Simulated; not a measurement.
# [WO3Cl]- (WClO3−): trial inputs and their diagnosis

Aim: try 3 inputs for [WO3Cl]- (WClO3−) as typed, read how each ends, and find what has to change.

The runs use an electronic-structure code, Gaussian basis; the settings change from run to run.

### Step 1. The geometry

The structure was relaxed beforehand with r2SCAN-D4/def2-SVPD. W takes a core potential in def2 sets; no spin-orbit term is included.

5 atoms, charge -1, spin multiplicity 1.

Atoms are counted from 1 here; the program's logs count them from 0.

Bond lengths: W1–O2 1.753 Å, W1–O3 1.753 Å, W1–O4 1.753 Å, W1–Cl5 2.370 Å. Angles: O2–W1–O3 108.8°, O2–W1–O4 108.8°, O2–W1–Cl5 110.1°, O3–W1–O4 108.8°, O3–W1–Cl5 110.1°, O4–W1–Cl5 110.1°.

Coordinates:

```xyz
5

W     0.0528    0.0911    0.0381
O     0.0743    0.0909    1.7907
O     1.7048    0.1179   -0.5472
O    -0.7661    1.5382   -0.5166
Cl   -1.0659   -1.8381   -0.7649
```

### Step 2. Try 1

in.yaml

```yaml
crystal:
  periodic: [true, true, true]
  atoms:
    - {symbol: W, position_ang: [0.052847, 0.091149, 0.038051]}
    - {symbol: O, position_ang: [0.074333, 0.090861, 1.790707]}
    - {symbol: O, position_ang: [1.704839, 0.117912, -0.547192]}
    - {symbol: O, position_ang: [-0.766108, 1.538176, -0.516634]}
    - {symbol: Cl, position_ang: [-1.065911, -1.838098, -0.764931]}
basis:
  gaussian: {orbitals: def2-TZVPP}
total_charge: -1
hamiltonian: {xc: {name: B97M-V}}
scf: {omitted_lower_state_checks: [starts]}
```

Started as:

```bash
dft run in.yaml --threads 4 --pin off --events-out ev --progress --plain --max-ram 3916MiB
```

What it wrote:

```text
Error: YAML parse error: error: line 2 column 3: crystal: missing field `lattice` (a structure is typed as `lattice` and `atoms`, a molecule's as `atoms` in Å alone, or read from a run's directory, `checkpoint`)
 --> <input>:2:3
  |
1 | crystal:
2 |   periodic: [true, true, true]
  |   ^ crystal: missing field `lattice` (a structure is typed as `lattice` and `atoms`, a molecule's as `atoms` in Å alone, or read from a run's directory, `checkpoint`)
3 |   atoms:
4 |     - {symbol: W, position_ang: [0.052847, 0.091149, 0.038051]}
  |
```

Run time: 0.05 s. Hardware: 4 threads of Arm Neoverse V1, shared host.

What is wrong: Refused before any calculation. The molecule is marked periodic without a cell. Cure: set periodic to false, or give a lattice.

### Step 3. Try 2

in.yaml

```yaml
crystal:
  periodic: [true, true, true]
  atoms:
    - {symbol: W, position_ang: [0.052847, 0.091149, 0.038051]}
    - {symbol: O, position_ang: [0.074333, 0.090861, 1.790707]}
    - {symbol: O, position_ang: [1.704839, 0.117912, -0.547192]}
    - {symbol: O, position_ang: [-0.766108, 1.538176, -0.516634]}
    - {symbol: Cl, position_ang: [-1.065911, -1.838098, -0.764931]}
basis:
  gaussian: {orbitals: def2-mTZVPP}
total_charge: -1
hamiltonian: {xc: {name: BLYP}}
scf: {omitted_lower_state_checks: [starts]}
output: {forces: true}
```

Same command.

What it wrote:

```text
Error: YAML parse error: error: line 2 column 3: crystal: missing field `lattice` (a structure is typed as `lattice` and `atoms`, a molecule's as `atoms` in Å alone, or read from a run's directory, `checkpoint`)
 --> <input>:2:3
  |
1 | crystal:
2 |   periodic: [true, true, true]
  |   ^ crystal: missing field `lattice` (a structure is typed as `lattice` and `atoms`, a molecule's as `atoms` in Å alone, or read from a run's directory, `checkpoint`)
3 |   atoms:
4 |     - {symbol: W, position_ang: [0.052847, 0.091149, 0.038051]}
  |
```

Wall time 0.05 s (4 threads of Arm Neoverse V1, shared host).

Diagnosis: The program refused the input. The molecule is marked periodic without a cell. Cure: set periodic to false, or give a lattice.

### Step 4. Try 3

in.yaml

```yaml
crystal:
  periodic: [false, false, false]
  atoms:
    - {symbol: W, position_ang: [0.052847, 0.091149, 0.038051]}
    - {symbol: O, position_ang: [0.074333, 0.090861, 1.790707]}
    - {symbol: O, position_ang: [1.704839, 0.117912, -0.547192]}
    - {symbol: O, position_ang: [-0.766108, 1.538176, -0.516634]}
    - {symbol: Cl, position_ang: [-1.065911, -1.838098, -0.764931]}
basis:
  gaussian: {orbitals: def2-SVP}
total_charge: -1
hamiltonian: {xc: {name: r2SCAN}}
correlation: {method: rpa}
md: {timestep: 0.5 fs, n_steps: 15, ensemble: nvt_langevin, temperature: 1000, initial_velocities: maxwell_boltzmann, friction: 0.01, seed: 620}
scf: {omitted_lower_state_checks: [starts]}
```

Launched as before.

What it wrote:

```text
Error: forces are implemented only for Hartree–Fock and Kohn–Sham states of molecules, for MP2, coupled cluster and FCI on these and for active spaces without a correction or with SC-NEVPT2: ask for no forces
```

Wall time 0.05 s (4 threads of Arm Neoverse V1, shared host).

Diagnosis: Refused before any calculation. The last message tells what the program can't do with this input.

### Step 5. Summary

```tsv
try	level	ended	cause	time
1	B97M-V/def2-TZVPP	refused	the molecule is marked periodic without a cell	0.05 s
2	BLYP/def2-mTZVPP	refused	the molecule is marked periodic without a cell	0.05 s
3	RPA/def2-SVP	refused	see the message	0.05 s
```

In words: 3 refused. A refusal costs next to no computing time.
